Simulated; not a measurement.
I need vertical energies of changing the electron count of C2H5BSSi, SMILES SC1=C[SiH2]B1. Use the Python package of the program (0.2.0). Level of theory (for the species named): Hartree-Fock, def2-SVPD basis, multiplicity 1.

`c2h5bssi.xyz`
```text
10

S     0.01600    1.65490   -2.03440
C    -0.00630    0.47640   -0.73990
C    -0.96340   -0.46690   -0.37020
Si    0.12840   -1.12100    0.99960
B     1.13720    0.15120    0.33780
H    -0.61740    2.67850   -1.20400
H    -1.88650   -0.72990   -0.72770
H    -0.47510   -0.80240    2.31630
H     0.54320   -2.47820    0.78510
H     2.20700    0.58630    0.64040
```

The script, `ip.py`:
```python
"""Removing and adding an electron on C2H5BSSi at fixed geometry."""

import dft


def energy(molecule, charge=0, unpaired=0):
    calc = molecule.calculation().basis(gaussian="def2-SVPD").functional("hf")
    if charge:
        calc = calc.charge(charge)
    if unpaired:
        calc = calc.spin("collinear", total=unpaired)
    report = calc.run(threads=1, pin="off").report
    if report["published_state_doubts"]:
        print("  doubts:", report["published_state_doubts"])
    return report["free_energy_ev"]

geometry = dft.Crystal.molecule_from_extxyz("c2h5bssi.xyz")

# total-energy differences at one geometry
parent = energy(geometry, 0, 0)
cation = energy(geometry, 1, 1)
print(f"E(N)   = {parent:.5f} eV")
print(f"E(N-1) = {cation:.5f} eV  (1 unpaired)")
print(f"vertical ionisation energy {cation - parent:.3f} eV")
anion = energy(geometry, -1, 1)
print(f"E(N+1) = {anion:.5f} eV  (1 unpaired)")
print(f"vertical electron affinity {parent - anion:.3f} eV" + ("" if anion < parent else " (unbound in this basis)"))
print(f"fundamental gap IP - EA = {cation + anion - 2 * parent:.3f} eV")
```

```console
$ python ip.py
E(N)   = -21480.31064 eV
E(N-1) = -21472.23876 eV  (1 unpaired)
vertical ionisation energy 8.072 eV
E(N+1) = -21480.34587 eV  (1 unpaired)
vertical electron affinity 0.035 eV
fundamental gap IP - EA = 8.037 eV
```

At this unrelaxed geometry removing an electron costs 8.07 eV and adding one releases 0.04 eV.

Reading the output:
- Total energies depend on the basis set; only differences at equal settings carry meaning.
- The geometry is a force-field or estimated start, not a minimum of this method, and the basis set is short of its limit. All parts are taken at fixed geometry, without zero-point energy. At an unrelaxed start these energies can be a whole eV from those at the minimum, and a small affinity can change sign.
- The expectation value of S² is noticeably off S(S+1) in at least one run, so that state is spin-contaminated.
- Hartree-Fock leaves correlation out, so bond, atomisation and ionisation energies come out well too low.
- The whole script took 45 s on 1 thread of Arm Neoverse V1 (shared host), peak memory 0.68 GiB.
